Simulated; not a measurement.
# k/cubic: the cell at several levels of theory, part 3 of 3

The system is k/cubic, cubic fluorite host, a generated structure that needn't be the ground state.

Plane waves.

## 4. Relaxing with PBEsol

It starts from the cell of step 2.

The input, input.yaml:

```yaml
crystal:
  lattice:
    - [3.5529209052, -5.0369282324, 0.0]
    - [3.5529209052, 5.0369282324, 0.0]
    - [0.0, 0.0, 3.5703617028]
  atoms:
    - { symbol: Hf, position: [0.0, 0.5, 0.0] }
    - { symbol: O, position: [0.3798398229, 0.1332860861, 0.5] }
    - { symbol: O, position: [0.1332860861, 0.3798398229, 0.5] }
    - { symbol: Ti, position: [0.5, 0.5, 0.5] }
    - { symbol: O, position: [0.874225844, 0.125774156, 0.0] }
    - { symbol: O, position: [0.6199566089, 0.3800433911, 0.0] }
    - { symbol: Hf, position: [0.0, 0.0, 0.5] }
    - { symbol: O, position: [0.3800433911, 0.6199566089, 0.0] }
    - { symbol: O, position: [0.125774156, 0.874225844, 0.0] }
    - { symbol: Hf, position: [0.5, 0.0, 0.0] }
    - { symbol: O, position: [0.8667139139, 0.6201601771, 0.5] }
    - { symbol: O, position: [0.6201601771, 0.8667139139, 0.5] }
kpoints:
  mp_grid: { grid: [4, 4, 6] }
hamiltonian:
  xc: pbesol
scf:
  occupations: { method: fermi_dirac, width: 0.02 }
relax:
  f_tol: 0.005
  cell: {}
```

Log:

```text
[... 5 set-up lines as earlier in the session ...]
Functional definition: PBEsol
  exchange = pbesol_x
  correlation = pbesol_c
Crystal: 12 atoms, lattice volume = 127.789 Å³
Basis set: ecut = 420 eV, 2481 PW (Γ), exchange–correlation on 90×90×48 points (8 copies of the dense FFT grid, shifted against one another)
Bands: 83, of which v1, the nominal top of the filled ones, is band 69 counted from 1 (68 counted from 0)
[... 2 set-up lines as earlier in the session ...]
k-points: 28 of 96
[... 4 set-up lines as earlier in the session ...]
PAW frozen core: Hf, regenerated for the run's functional, and the local potential with it (the file was generated under x = pbe(κ = 0.804, μ = 0.2195149727645171), c = pbe(β = 0.06672455060314922))
PAW frozen core: O, regenerated for the run's functional, and the local potential with it (the file was generated under x = pbe(κ = 0.804, μ = 0.2195149727645171), c = pbe(β = 0.06672455060314922))
PAW frozen core: Ti, regenerated for the run's functional, and the local potential with it (the file was generated under x = pbe(κ = 0.804, μ = 0.2195149727645171), c = pbe(β = 0.06672455060314922))
[... 5 set-up lines as earlier in the session ...]
Functional: x = pbesol(κ = 0.804, μ = 0.12345679012345678), c = pbesol(β = 0.046)
SCF iter   1: F=—  HF=-53774.020659 eV  |F-HF|=—  |Δ(HF+E_count)|=         —  Δρ=1.89e-2  dr2=3.93e-1  ethr=1.77e-3  ⟨swp⟩=5.7  Hψ=7223  notcnv=0  defer=82
preconditioner: auto → Resta (q_TF=auto, 2.763 Å⁻¹)  ε∞=5.9  [insulator: Δε(μ)=1.388 eV  Ē_g=16.964 eV  σ=0.020 eV  W_gap=1.00  n_scr=48 (ndim 8)  ℏωp=37.5 eV  f_vac=0.055  D(μ)=0.00/eV (n_scr^D=0)  ε∞_Penn≈5.9]
SCF iter   2: F=—  HF=-53773.945838 eV  |F-HF|=—  |Δ(HF+E_count)|=   7.48e-2  Δρ=7.34e-3  dr2=7.12e-2  ethr=2.85e-4  ⟨swp⟩=2.0  Hψ=4267  notcnv=0  defer=194
SCF iter   3: F=—  HF=-53773.935451 eV  |F-HF|=—  |Δ(HF+E_count)|=   1.04e-2  Δρ=2.10e-3  dr2=4.80e-3  ethr=5.16e-5  ⟨swp⟩=3.1  Hψ=4335  notcnv=0  defer=196
SCF iter   4: F=—  HF=-53773.934915 eV  |F-HF|=—  |Δ(HF+E_count)|=   5.36e-4  Δρ=9.95e-4  dr2=9.97e-4  ethr=3.48e-6  ⟨swp⟩=2.0  Hψ=2881  notcnv=0  defer=196
SCF iter   5: F=—  HF=-53773.935413 eV  |F-HF|=—  |Δ(HF+E_count)|=   4.98e-4  Δρ=3.39e-4  dr2=1.62e-4  ethr=7.22e-7  ⟨swp⟩=2.0  Hψ=2987  notcnv=0  defer=196
SCF iter   6: F=—  HF=-53773.934903 eV  |F-HF|=—  |Δ(HF+E_count)|=   5.09e-4  Δρ=1.09e-4  dr2=2.16e-5  ethr=1.17e-7  ⟨swp⟩=2.0  Hψ=3593  notcnv=0  defer=196
SCF iter   7: F=—  HF=-53773.935229 eV  |F-HF|=—  |Δ(HF+E_count)|=   3.26e-4  Δρ=6.21e-5  dr2=5.09e-6  ethr=1.56e-8  ⟨swp⟩=2.0  Hψ=3739  notcnv=0  defer=195
SCF iter   8: F=—  HF=-53773.935228 eV  |F-HF|=—  |Δ(HF+E_count)|=   1.31e-6  Δρ=2.09e-5  dr2=5.69e-7  ethr=3.69e-9  ⟨swp⟩=2.1  Hψ=4062  notcnv=0  defer=195
SCF iter   9: F=—  HF=-53773.935228 eV  |F-HF|=—  |Δ(HF+E_count)|=   3.84e-7  Δρ=1.25e-5  dr2=1.79e-7  ethr=7.25e-11  ⟨swp⟩=5.0  Hψ=8919  notcnv=0
SCF iter  10: F=-53773.935228 eV  HF=-53773.935228 eV  |F-HF|=7.45e-8  |Δ(HF+E_count)|=   7.55e-8  Δρ=7.82e-6  dr2=6.51e-8  ethr=7.25e-11  ⟨swp⟩=4.9  Hψ=8009  notcnv=0
SCF 1 converged in 10 iterations: F = -53773.935228 eV  dr2 = 6.51e-8
relax step   1: F+E_penalty+E_count = -53773.93522837 eV  Δ(F+E_penalty+E_count) = +0.000e0 eV  max|allowed force component| = 1.824e-2 eV/Å  Δτ_max = 0.0000 Å  P = -7.944 GPa  Ω = 127.789 Å³  (10 SCF iters, dr2 threshold 1.00e-7 eV, accepted)
Crystal: 12 atoms, lattice volume = 123.396 Å³
Basis set: ecut = 420 eV, 2449 PW (Γ), exchange–correlation on 90×90×48 points (8 copies of the dense FFT grid, shifted against one another)
[... 2 set-up lines as earlier in the session ...]
iter 1 solved again at ethr=4.69e-5 eV; its pass at ethr=3.10e-3 eV (dr2=6.47e-2 eV) is discarded
SCF iter   1: F=—  HF=-53774.070315 eV  |F-HF|=—  |Δ(HF+E_count)|=         —  Δρ=6.27e-3  dr2=6.60e-2  ethr=4.69e-5  ⟨swp⟩=4.1  Hψ=9295  notcnv=0
preconditioner: auto → Resta (q_TF=auto, 2.780 Å⁻¹)  ε∞=5.9  [insulator: Δε(μ)=1.809 eV  Ē_g=17.233 eV  σ=0.020 eV  W_gap=1.00  n_scr=48 (ndim 8)  ℏωp=38.1 eV  f_vac=0.047  D(μ)=0.00/eV (n_scr^D=0)  ε∞_Penn≈5.9]
SCF iter   2: F=—  HF=-53774.060131 eV  |F-HF|=—  |Δ(HF+E_count)|=   1.02e-2  Δρ=3.09e-3  dr2=1.40e-2  ethr=4.69e-5  ⟨swp⟩=3.1  Hψ=3714  notcnv=0
SCF iter   3: F=—  HF=-53774.058238 eV  |F-HF|=—  |Δ(HF+E_count)|=   1.89e-3  Δρ=1.46e-3  dr2=4.48e-3  ethr=1.01e-5  ⟨swp⟩=2.3  Hψ=4532  notcnv=0
SCF iter   4: F=—  HF=-53774.057905 eV  |F-HF|=—  |Δ(HF+E_count)|=   3.33e-4  Δρ=9.35e-4  dr2=1.36e-3  ethr=3.25e-6  ⟨swp⟩=2.0  Hψ=3167  notcnv=0
SCF iter   5: F=—  HF=-53774.056126 eV  |F-HF|=—  |Δ(HF+E_count)|=   1.78e-3  Δρ=2.71e-4  dr2=1.32e-4  ethr=9.83e-7  ⟨swp⟩=2.4  Hψ=4135  notcnv=0
SCF iter   6: F=—  HF=-53774.056489 eV  |F-HF|=—  |Δ(HF+E_count)|=   3.63e-4  Δρ=1.17e-4  dr2=1.73e-5  ethr=9.55e-8  ⟨swp⟩=2.0  Hψ=4248  notcnv=0
SCF iter   7: F=—  HF=-53774.056490 eV  |F-HF|=—  |Δ(HF+E_count)|=   1.14e-6  Δρ=4.17e-5  dr2=2.11e-6  ethr=1.25e-8  ⟨swp⟩=2.0  Hψ=4228  notcnv=0
SCF iter   8: F=-53774.056491 eV  HF=-53774.056491 eV  |F-HF|=2.88e-7  |Δ(HF+E_count)|=   9.31e-7  Δρ=2.13e-5  dr2=4.99e-7  ethr=8.70e-10  ⟨swp⟩=4.9  Hψ=8393  notcnv=0
SCF 2 converged in 8 iterations: F = -53774.056491 eV  dr2 = 4.99e-7
relax step   2: F+E_penalty+E_count = -53774.05649109 eV  Δ(F+E_penalty+E_count) = -1.213e-1 eV  max|allowed force component| = 1.518e-1 eV/Å  Δτ_max = 0.0042 Å  P = +1.132 GPa  Ω = 123.396 Å³  energy of the carried Pulay correction = +2.572e-2 eV  (8 SCF iters, dr2 threshold 1.20e-6 eV, accepted)
Crystal: 12 atoms, lattice volume = 123.878 Å³
iter 1 solved again at ethr=1.32e-6 eV; its pass at ethr=3.10e-3 eV (dr2=1.82e-3 eV) is discarded
SCF iter   1: F=—  HF=-53774.057889 eV  |F-HF|=—  |Δ(HF+E_count)|=         —  Δρ=9.50e-4  dr2=1.69e-3  ethr=1.32e-6  ⟨swp⟩=2.1  Hψ=9384  notcnv=0
preconditioner: auto → Resta (q_TF=auto, 2.778 Å⁻¹)  ε∞=5.9  [insulator: Δε(μ)=1.658 eV  Ē_g=17.161 eV  σ=0.020 eV  W_gap=1.00  n_scr=48 (ndim 8)  ℏωp=38.0 eV  f_vac=0.052  D(μ)=0.00/eV (n_scr^D=0)  ε∞_Penn≈5.9]
SCF iter   2: F=—  HF=-53774.058151 eV  |F-HF|=—  |Δ(HF+E_count)|=   2.62e-4  Δρ=4.77e-4  dr2=2.99e-4  ethr=1.23e-6  ⟨swp⟩=2.1  Hψ=3202  notcnv=0
SCF iter   3: F=—  HF=-53774.057887 eV  |F-HF|=—  |Δ(HF+E_count)|=   2.64e-4  Δρ=2.47e-4  dr2=1.12e-4  ethr=2.17e-7  ⟨swp⟩=2.0  Hψ=4292  notcnv=0
SCF iter   4: F=—  HF=-53774.057861 eV  |F-HF|=—  |Δ(HF+E_count)|=   2.55e-5  Δρ=8.30e-5  dr2=1.12e-5  ethr=8.11e-8  ⟨swp⟩=2.0  Hψ=3488  notcnv=0
SCF iter   5: F=—  HF=-53774.057860 eV  |F-HF|=—  |Δ(HF+E_count)|=   9.81e-7  Δρ=3.78e-5  dr2=1.91e-6  ethr=8.12e-9  ⟨swp⟩=2.0  Hψ=4256  notcnv=0
SCF iter   6: F=-53774.057861 eV  HF=-53774.057861 eV  |F-HF|=3.50e-7  |Δ(HF+E_count)|=   1.10e-6  Δρ=1.55e-5  dr2=2.83e-7  ethr=8.70e-10  ⟨swp⟩=4.8  Hψ=8296  notcnv=0
SCF 3 converged in 6 iterations: F = -53774.057861 eV  dr2 = 2.83e-7
relax step   3: F+E_penalty+E_count = -53774.05786090 eV  Δ(F+E_penalty+E_count) = -1.370e-3 eV  max|allowed force component| = 2.243e-2 eV/Å  Δτ_max = 0.0067 Å  P = -0.047 GPa  Ω = 123.878 Å³  energy of the carried Pulay correction = +2.286e-2 eV  (6 SCF iters, dr2 threshold 1.20e-6 eV, accepted)
[... 8 lines left out ...]
relax step   4: F+E_penalty+E_count = -53774.05797935 eV  Δ(F+E_penalty+E_count) = -1.185e-4 eV  max|allowed force component| = 3.070e-3 eV/Å  Δτ_max = 0.0011 Å  P = -0.019 GPa  Ω = 123.868 Å³  energy of the carried Pulay correction = +2.292e-2 eV  (4 SCF iters, dr2 threshold 3.15e-8 eV, accepted)
[... 8 lines left out ...]
relax step   5: F+E_penalty+E_count = -53774.05803999 eV  Δ(F+E_penalty+E_count) = -6.064e-5 eV  max|allowed force component| = 5.278e-4 eV/Å  Δτ_max = 0.0002 Å  P = +0.000 GPa  Ω = 123.859 Å³  energy of the carried Pulay correction = +2.297e-2 eV  (4 SCF iters, dr2 threshold 1.03e-8 eV, accepted)
[... 11 lines left out ...]
relax step   6: F+E_penalty+E_count = -53774.03803013 eV  Δ(F+E_penalty+E_count) = +2.001e-2 eV  max|allowed force component| = 1.099e-3 eV/Å  Δτ_max = 0.0000 Å  P = -0.285 GPa  Ω = 123.859 Å³  stress off target by 2.89e-1 GPa  SCF on the basis re-selected at this cell (its energy is not comparable with the rows above)  (7 SCF iters)
[... 10 lines left out ...]
relax step   7: F+E_penalty+E_count = -53774.03892218 eV  Δ(F+E_penalty+E_count) = -8.921e-4 eV  max|allowed force component| = 1.836e-4 eV/Å  Δτ_max = 0.0002 Å  P = -0.004 GPa  Ω = 123.728 Å³  energy of the carried Pulay correction = +7.741e-4 eV  (5 SCF iters, dr2 threshold 2.08e-7 eV, accepted)
iter 1 solved again at ethr=1.92e-8 eV; its pass at ethr=3.10e-3 eV (dr2=2.65e-5 eV) is discarded
SCF iter   1: F=—  HF=-53774.038142 eV  |F-HF|=—  |Δ(HF+E_count)|=         —  Δρ=1.18e-5  dr2=1.14e-7  ethr=1.92e-8  ⟨swp⟩=4.0  Hψ=14745  notcnv=0
preconditioner: auto → Resta (q_TF=auto, 2.778 Å⁻¹)  ε∞=5.9  [insulator: Δε(μ)=1.683 eV  Ē_g=17.175 eV  σ=0.020 eV  W_gap=1.00  n_scr=48 (ndim 8)  ℏωp=38.1 eV  f_vac=0.051  D(μ)=0.00/eV (n_scr^D=0)  ε∞_Penn≈5.9]
SCF iter   2: F=—  HF=-53774.038435 eV  |F-HF|=—  |Δ(HF+E_count)|=   2.93e-4  Δρ=6.92e-6  dr2=5.48e-8  ethr=8.28e-11  ⟨swp⟩=2.5  Hψ=4385  notcnv=0
SCF iter   3: F=—  HF=-53774.038435 eV  |F-HF|=—  |Δ(HF+E_count)|=   3.19e-8  Δρ=4.78e-6  dr2=2.79e-8  ethr=3.97e-11  ⟨swp⟩=2.0  Hψ=3682  notcnv=0
SCF iter   4: F=—  HF=-53774.038435 eV  |F-HF|=—  |Δ(HF+E_count)|=  4.80e-10  Δρ=1.77e-6  dr2=3.43e-9  ethr=2.02e-11  ⟨swp⟩=2.0  Hψ=3061  notcnv=0
SCF iter   5: F=—  HF=-53774.038435 eV  |F-HF|=—  |Δ(HF+E_count)|=   1.17e-9  Δρ=9.49e-7  dr2=7.35e-10  ethr=2.49e-12  ⟨swp⟩=2.0  Hψ=3386  notcnv=0
SCF iter   6: F=—  HF=-53774.038435 eV  |F-HF|=—  |Δ(HF+E_count)|=  4.95e-10  Δρ=4.09e-7  dr2=1.81e-10  ethr=1.00e-12  ⟨swp⟩=2.0  Hψ=3019  notcnv=0
SCF iter   7: F=-53774.038435 eV  HF=-53774.038435 eV  |F-HF|=7.28e-12  |Δ(HF+E_count)|=  3.64e-11  Δρ=1.16e-7  dr2=8.18e-12  ethr=1.00e-12  ⟨swp⟩=4.3  Hψ=8611  notcnv=0
SCF 8 converged in 7 iterations: F = -53774.038435 eV  dr2 = 8.18e-12
relax step   8: F+E_penalty+E_count = -53774.03843480 eV  Δ(F+E_penalty+E_count) = +4.874e-4 eV  max|allowed force component| = 2.123e-4 eV/Å  Δτ_max = 0.0000 Å  P = -0.010 GPa  Ω = 123.728 Å³  stress off target by 1.62e-2 GPa  SCF on the basis re-selected at this cell (its energy is not comparable with the rows above)  (7 SCF iters)
basis re-selected at this cell: Δ(F+E_penalty+E_count) = +4.874e-4 eV, ΔP = -0.005 GPa vs the last step (what re-selecting the basis moved, of the pressure what is left beyond the Pulay correction that the steps carried, after the strain that the cell walked since its last selection, with what the two solves' SCF thresholds leave and, on support functions, any second-order correction that the steps lacked; it is no measure of the basis error at this ecutwfc). This SCF's stress stands 1.62e-2 GPa from its target on what of the cell is left free (relax.cell.stress_tol is 5.00e-2 GPa) and its largest allowed force component is 2.12e-4 eV/Å (relax.f_tol is 5.00e-3 eV/Å): within both
SCF converged after 7 iterations
Free energy (F): -53774.038435 eV
Harris-Foulkes:  -53774.038435 eV  (|F-HF|=7.28e-12)
Internal energy: -53774.038435 eV  (E = F + TS)
E sigma→0 (E₀):  -53774.038435 eV
Fermi energy:    16.231255 eV
--- Per-component energies (eV) ---
  E_band       = 16.310676
  E_kinetic    = 2939.148810
  E_local      = -19069.187111  (includes V_loc(G=0)·N_el)
  E_nonlocal   = -3321.547723
  E_hartree    = 8661.621080
  E_xc         = -1575.845913
  E_vxc        = -1672.110873  (∫ρ·V_xc dr)
  E_paw        = -22657.620484  (= ΣΔE_a)
  E_vpaw       = 3816.746197  (= ΣTr[D̂ρ^β])
  E_aug_tail   = 0.019379  (compensation charges beyond the density's cutoff)
  E_ewald      = -18754.801434
  E_core_change = 4.174962  (= ΣΔE_core)
  E_smearing   = -0.000000  (= −TS)
  E_closure    = -0.000000  (closes the sum)
  Σ components = -53774.038435   (vs F -53774.038435, Δ=0.00e0)
--- Forces (eV/Å), atoms counted from 1 ---
  atom   1  Hf    -0.00000000    -0.00000000     0.00000000
  atom   2  O      0.00006326    -0.00005514     0.00000000
  atom   3  O      0.00006326     0.00005514    -0.00000000
  atom   4  Ti     0.00000000     0.00000000     0.00000000
  atom   5  O      0.00000000     0.00021233     0.00000000
  atom   6  O     -0.00000000    -0.00006926    -0.00000000
  atom   7  Hf     0.00000000     0.00000000     0.00000000
  atom   8  O      0.00000000     0.00006926     0.00000000
  atom   9  O     -0.00000000    -0.00021233    -0.00000000
  atom  10  Hf     0.00000000     0.00000000     0.00000000
  atom  11  O     -0.00006326    -0.00005514     0.00000000
  atom  12  O     -0.00006326     0.00005514    -0.00000000
  max |Σ_I F_I| component: 4.16e-17 eV/Å
--- Stress (GPa, compression-positive) ---
       -0.006106      -0.000000      -0.000000
       -0.000000      -0.006202      -0.000000
       -0.000000      -0.000000      -0.016232
  P = ⅓ Tr σ = -0.0095 GPa (-0.095 kbar)
--- Band table (eV; the first three rows and the last of 28) ---
  k-point 0: bands = ["-45.8061", "-45.5619", "-45.5556", "-41.8912", "-18.2138", "-18.2050", "-18.0932", "-14.8582", "-14.6562", "-14.4777", "-14.4568", "-14.2850", "-14.2628", "-14.2125", "-14.2120", "-14.2091", "-3.7490", "-2.5199", "-2.3241", "-1.6680", "-1.5166", "-1.3763", "-1.3001", "-0.4013", "4.3076", "4.3243", "4.3255", "4.3396", "4.3433", "4.3503", "4.3788", "4.5550", "4.5584", "4.5655", "4.5683", "4.5819", "4.5860", "4.5958", "4.5963", "4.5987", "4.6040", "4.6073", "4.6146", "4.6167", "4.7457", "8.4369", "9.5782", "9.5916", "9.6127", "10.6990", "10.7044", "10.7284", "10.7539", "11.4851", "11.5172", "12.1010", "12.1485", "12.2844", "12.3816", "13.0950", "13.2774", "13.2827", "13.4073", "13.5849", "13.6315", "14.6491", "14.6654", "14.6747", "15.3792", "17.0664", "17.1052", "18.6925", "18.9826", "19.0039", "19.0315", "19.2797", "19.7464", "20.2418", "20.5340", "20.9176", "21.3694", "22.3911", "23.1035"]
  k-point 1: bands = ["-45.8045", "-45.5604", "-45.5541", "-41.8901", "-18.2121", "-18.1996", "-18.1167", "-14.8122", "-14.6319", "-14.5552", "-14.4560", "-14.2973", "-14.2964", "-14.2873", "-14.2690", "-14.2069", "-3.4911", "-2.3589", "-2.1220", "-1.6526", "-1.5868", "-1.4747", "-1.3622", "-0.5689", "4.3144", "4.3241", "4.3288", "4.3393", "4.3416", "4.3425", "4.3689", "4.5562", "4.5628", "4.5686", "4.5763", "4.5806", "4.5823", "4.5902", "4.5944", "4.5973", "4.6004", "4.6069", "4.6076", "4.6088", "4.7022", "8.7546", "9.7365", "9.8140", "10.0304", "10.3491", "10.4190", "10.8089", "10.9301", "11.1880", "11.4527", "11.5217", "11.5643", "12.8722", "13.0896", "13.1335", "13.1864", "13.2486", "13.4946", "13.7757", "13.8981", "14.0114", "14.1084", "14.6854", "15.2396", "17.2092", "17.3605", "18.7844", "18.9564", "19.0300", "19.3592", "19.5450", "19.9247", "20.4465", "20.4945", "20.5769", "22.0343", "22.4480", "23.1436"]
  k-point 2: bands = ["-45.8013", "-45.5576", "-45.5511", "-41.8879", "-18.2087", "-18.1888", "-18.1633", "-14.7058", "-14.6966", "-14.5784", "-14.4758", "-14.4577", "-14.4386", "-14.3238", "-14.2870", "-14.1956", "-2.8770", "-2.0562", "-1.7478", "-1.7104", "-1.7077", "-1.6679", "-1.4629", "-0.8820", "4.3199", "4.3226", "4.3309", "4.3336", "4.3385", "4.3477", "4.3538", "4.5556", "4.5567", "4.5742", "4.5772", "4.5780", "4.5830", "4.5871", "4.5897", "4.5946", "4.5964", "4.5998", "4.6047", "4.6094", "4.6438", "9.4928", "9.8140", "9.9384", "10.0364", "10.0823", "10.1845", "10.5313", "10.8770", "11.5136", "11.7596", "11.7989", "11.9844", "12.4082", "12.5605", "12.6350", "12.7775", "13.0359", "13.7677", "13.8317", "14.0782", "14.4423", "14.5170", "14.6410", "14.7838", "17.2654", "17.6927", "18.8543", "18.8788", "19.1402", "19.6977", "19.9576", "20.0909", "20.2490", "20.4856", "20.6641", "22.5435", "22.6839", "22.9472"]
  k-point 27: bands = ["-45.7997", "-45.5561", "-45.5496", "-41.8868", "-18.2082", "-18.1887", "-18.1850", "-14.9023", "-14.7129", "-14.6722", "-14.4502", "-14.3929", "-14.3795", "-14.2975", "-14.2893", "-14.1888", "-2.5802", "-2.3952", "-1.7884", "-1.5665", "-1.5640", "-1.4863", "-1.3197", "-1.2277", "4.3144", "4.3194", "4.3308", "4.3344", "4.3473", "4.3507", "4.3508", "4.5575", "4.5602", "4.5728", "4.5761", "4.5787", "4.5799", "4.5828", "4.5852", "4.5960", "4.6041", "4.6082", "4.6119", "4.6121", "4.6171", "8.4284", "8.4545", "10.6646", "10.6676", "10.7055", "10.7302", "11.3393", "11.5009", "11.5097", "11.6797", "12.0688", "12.1273", "12.3183", "12.3823", "13.1921", "13.2628", "13.3174", "13.3778", "13.4962", "13.5683", "13.6443", "13.7207", "15.3642", "15.3829", "17.2138", "17.3555", "18.4760", "18.6976", "18.7994", "19.2380", "19.3941", "20.1010", "20.5004", "20.5400", "20.7319", "22.2586", "22.8315", "22.8504"]
--- Relaxed structure (6 steps of the walk, 6 accepted, 2 SCFs on fresh bases) ---
  F+E_penalty+E_count = -53774.03843480 eV   max|allowed force component| = 2.123e-4 eV/Å   (the final SCF, on the basis selected at the relaxed cell)
  cell:  # Å, volume = 123.7284 Å³
    - [3.514378156982462, -4.983239089410308, -4.397065359587875e-34]
    - [3.514378156982462, 4.983239089410308, 4.269644504068968e-34]
    - [-6.403098504417658e-36, 3.071642830588388e-34, 3.532476839224848]
  atoms:
    - { symbol: Hf, position: [-2.7755575615628914e-17, 0.5, 2.1439240506674706e-34] }
    - { symbol: O, position: [0.3800625621278039, 0.13369545090127694, 0.5] }
    - { symbol: O, position: [0.13369545090127694, 0.3800625621278039, 0.5] }
    - { symbol: Ti, position: [0.49999999999999994, 0.49999999999999994, 0.5] }
    - { symbol: O, position: [0.8742417565803231, 0.12575824341967679, 1.0423641999881557e-35] }
    - { symbol: O, position: [0.6196884059128255, 0.3803115940871745, -3.340435667564327e-35] }
    - { symbol: Hf, position: [3.9166870361508886e-21, 1.5155686818601392e-20, 0.5] }
    - { symbol: O, position: [0.3803115940871745, 0.6196884059128255, -1.1431758499968907e-34] }
    - { symbol: O, position: [0.12575824341967679, 0.8742417565803231, 9.133687032392731e-35] }
    - { symbol: Hf, position: [0.5, -2.7755575615628914e-17, 5.418579332162702e-35] }
    - { symbol: O, position: [0.8663045490987229, 0.619937437872196, 0.5] }
    - { symbol: O, position: [0.619937437872196, 0.8663045490987229, 0.5] }
```

Wall time 28 s (1 × NVIDIA H100 80GB HBM3 with 2 threads of AMD EPYC 7R13 (Zen 3), shared host); peak host memory 1.2 GiB.

Step by step:

```
step  energy change (meV/atom)  largest force (eV/Å)  pressure (GPa)  volume (Å³/atom)
   1                       0.0                0.0182           -7.94            10.649
   2                     -10.1                0.1518            1.13            10.283
   3                     -10.2                0.0224           -0.05            10.323
   4                     -10.2                0.0031           -0.02            10.322
   5                     -10.2                0.0005            0.00            10.322
   6                      -8.6                0.0011           -0.29            10.322
   7                      -8.6                0.0002            0.00            10.311
   8                      -8.6                0.0002           -0.01            10.311
```

Step 6 solves the same cell on a plane-wave basis chosen anew, so the energy can jump there without a move.

The table lists every geometry solved, with passes on a fresh basis, whose energies don't compare exactly with the rows above.

|  | before | after | change |
| --- | --- | --- | --- |
| a (Å) | 7.106 | 7.029 | -1.08 % |
| b (Å) | 10.074 | 9.966 | -1.07 % |
| c (Å) | 3.570 | 3.532 | -1.06 % |
| volume (Å³/atom) | 10.649 | 10.311 | -3.18 % |
| shortest distance (Å) | 2.129 | 2.104 | -1.19 % |
| space group | Cmmm | Cmmm | same |

## 5. Results

This closing draws on all 3 parts.

| level | a (Å) | b (Å) | c (Å) | volume (Å³/atom) | space group | SCF geometries |
| --- | --- | --- | --- | --- | --- | --- |
| PBE | 7.106 | 10.074 | 3.570 | 10.649 | Cmmm | 8 |
| r2SCAN | 7.052 | 9.996 | 3.543 | 10.406 | Cmmm | 5 |
| PBEsol | 7.029 | 9.966 | 3.532 | 10.311 | Cmmm | 8 |

**Reading.** The first relaxation changed the volume by +3.4 % from the start. The volume runs from PBEsol (least) to PBE (most), a spread of 3.3 %, or 1.1 % in length if all axes shared it alike.
